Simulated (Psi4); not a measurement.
# PbTe (SMILES [Te][Pb]) at M06-L/def2-TZVP (core potential, ints tolerance 1e-12, sweep point 6)

Aim: the vertical ionisation energy of PbTe at M06-L/def2-TZVP (core potential, ints tolerance 1e-12, sweep point 6), from 2 runs. 

The calculation is run with Psi4 1.11.

4 further runs of the same task are left out: 4 set aside as unsound or not needed.

## 1. The structure to begin with

PbTe: 2 atoms, total charge 0, spin state singlet. SMILES: `[Te][Pb]`. The coordinates come from a PBE0-D4/def2-TZVP relaxation.

Bond lengths: Te1–Pb2 2.590 Å.

## 2. A single-point energy at M06-L/def2-TZVP (core potential, ints tolerance 1e-12, sweep point 6)

calc.in reads:

```
memory 1600 MB

molecule m {
  Te     0.000000     0.000000    -0.008980
  Pb     0.000000     0.000000     2.580890
  units angstrom
  symmetry c1
}

set globals {
  basis def2-TZVP
  reference rks
  puream true
  scf_type direct
  dft_radial_points 99
  dft_spherical_points 590
  ints_tolerance 1e-12
  maxiter 60
}

energy('m06-l')
```

Launch:

```sh
$ psi4 -i calc.in -o calc.out -n 1
```

calc.out:

```text
[...]
    !!!  WARNING: ECP capability is in beta. Please check occupations closely.  !!!
[...]
  Running in c1 symmetry.
[...]
  Nuclear repulsion =  107.884012415202307
[...]
  Multiplicity = 1
[...]
  Nalpha       = 23
  Nbeta        = 23
[...]
    Number of basis functions: 100
[...]
 WARNING: Atomic UHF is not converging! Try casting from a smaller basis or call Rob at CCMST.
   -------------------------
[...]
   @DF-RKS iter   1:  -460.29936552202173   -2.00208e+00   1.35123e-02 ADIIS/DIIS
[...]
   @RKS iter  14:  -461.24850940245466    4.89678e-09   8.85026e-07 DIIS
[...]
    Orbital Energies [Eh]
    ---------------------
    Doubly Occupied:
       1A     -6.152784     2A     -5.416891     3A     -4.295938
       4A     -4.295938     5A     -4.295416     6A     -3.278739
       7A     -3.278739     8A     -3.270595     9A     -1.516635
      10A     -1.516316    11A     -1.516313    12A     -1.516048
      13A     -1.516048    14A     -0.817553    15A     -0.817550
      16A     -0.814624    17A     -0.811787    18A     -0.811787
      19A     -0.556965    20A     -0.429032    21A     -0.215050
      22A     -0.202892    23A     -0.202892
[...]
  @RKS Final Energy:  -461.24850940245466
   => Energetics <=
    Nuclear Repulsion Energy =            107.8840124152023066
    One-Electron Energy =               -1019.2260423167473391
    Two-Electron Energy =                 487.2354481876123486
    DFT Exchange-Correlation Energy =     -37.1419276885219674
    Empirical Dispersion Energy =           0.0000000000000000
    VV10 Nonlocal Energy =                  0.0000000000000000
    Total Energy =                       -461.2485094024546584
[...]
 Multipole Moments:
 ------------------------------------------------------------------------------------
     Multipole            Electronic (a.u.)      Nuclear  (a.u.)        Total (a.u.)
 ------------------------------------------------------------------------------------
 L = 1.  Multiply by 2.5417464519 to convert [e a0] to [Debye]
 Dipole X            :         -0.0000723            0.0000000           -0.0000723
 Dipole Y            :         -0.0000048            0.0000000           -0.0000048
 Dipole Z            :         32.0382274          -30.9032290            1.1349984
 Magnitude           :                                                    1.1349984
[...]
```

Wall time 14 s (1 thread of Intel Xeon at 2.70GHz, shared host); peak memory 0.86 GiB.

## 3. The doublet cation at the same level

calc.inp reads:

```
memory 1600 MB

molecule m {
  1 2
  Te     0.000000     0.000000    -0.008980
  Pb     0.000000     0.000000     2.580890
  symmetry c1
}

set basis def2-TZVP
set reference uks
set puream true
set scf_type direct
set dft_radial_points 99
set dft_spherical_points 590
set ints_tolerance 1e-12
set maxiter 100

energy("m06-l")
print_variables()
```

Launch:

```sh
$ psi4 -i calc.inp -o calc.out -n 1
```

calc.out:

```text
[...]
    !!!  WARNING: ECP capability is in beta. Please check occupations closely.  !!!
[...]
  Running in c1 symmetry.
[...]
  Nuclear repulsion =  107.884012415202307
[...]
  Multiplicity = 2
[...]
  Nalpha       = 23
  Nbeta        = 22
[...]
    Number of basis functions: 100
[...]
 WARNING: Atomic UHF is not converging! Try casting from a smaller basis or call Rob at CCMST.
   -------------------------
[...]
   @DF-UKS iter   1:  -460.33800641359989   -2.04072e+00   1.14781e-02 DIIS/ADIIS
[...]
   @UKS iter  15:  -460.94784874796596   -2.40198e-09   2.23933e-07 DIIS
[...]
   @S^2 Observed:                7.545830405E-01
[...]
    Orbital Energies [Eh]
    ---------------------
    Alpha Occupied:
       1A     -6.389529     2A     -5.640042     3A     -4.540696
       4A     -4.529257     5A     -4.528021     6A     -3.504786
       7A     -3.500195     8A     -3.492840     9A     -1.760873
      10A     -1.758038    11A     -1.756747    12A     -1.747271
      13A     -1.746693    14A     -1.042329    15A     -1.041340
      16A     -1.037328    17A     -1.036400    18A     -1.032269
      19A     -0.795823    20A     -0.647723    21A     -0.444961
      22A     -0.430070    23A     -0.417379
    Alpha Virtual:
      24A     -0.309761    25A     -0.301055    26A     -0.193223
[...]
  @UKS Final Energy:  -460.94784874796596
   => Energetics <=
    Nuclear Repulsion Energy =            107.8840124152023066
    One-Electron Energy =               -1008.7343778483623282
    Two-Electron Energy =                 476.8508506319626576
    DFT Exchange-Correlation Energy =     -36.9483339467685781
    Empirical Dispersion Energy =           0.0000000000000000
    VV10 Nonlocal Energy =                  0.0000000000000000
    Total Energy =                       -460.9478487479659634
[...]
 Multipole Moments:
 ------------------------------------------------------------------------------------
     Multipole            Electronic (a.u.)      Nuclear  (a.u.)        Total (a.u.)
 ------------------------------------------------------------------------------------
 L = 1.  Multiply by 2.5417464519 to convert [e a0] to [Debye]
 Dipole X            :          0.0000311            0.0000000            0.0000311
 Dipole Y            :          0.0000052            0.0000000            0.0000052
 Dipole Z            :         31.3110072          -30.9032290            0.4077782
 Magnitude           :                                                    0.4077782
[...]
```

It took 19 s on 1 thread of Intel Xeon at 2.70GHz, shared host; peak memory 0.87 GiB.

## 4. Outcome

Level: M06-L/def2-TZVP (core potential, ints tolerance 1e-12, sweep point 6).

| quantity | value |
| --- | --- |
| singlet PbTe: total energy | -461.24851 Eh |
| singlet PbTe: dipole moment | 2.88 D |
| singlet PbTe: HOMO energy | -5.52 eV |
| singlet PbTe: LUMO energy | -2.89 eV |
| singlet PbTe: HOMO–LUMO gap | 2.63 eV |
| doublet cation: total energy | -460.94785 Eh |
| doublet cation: HOMO energy (highest over α and β) | -11.12 eV |
| doublet cation: LUMO energy (lowest over α and β) | -10.86 eV |
| doublet cation: ⟨S²⟩ | 0.755 |
| vertical ionisation energy (to the doublet cation) | 8.181 eV |

Removing an electron at fixed nuclei costs 8.18 eV (189 kcal/mol). The negative HOMO energy of the first species, 5.52 eV, lies 2.66 eV below that difference.
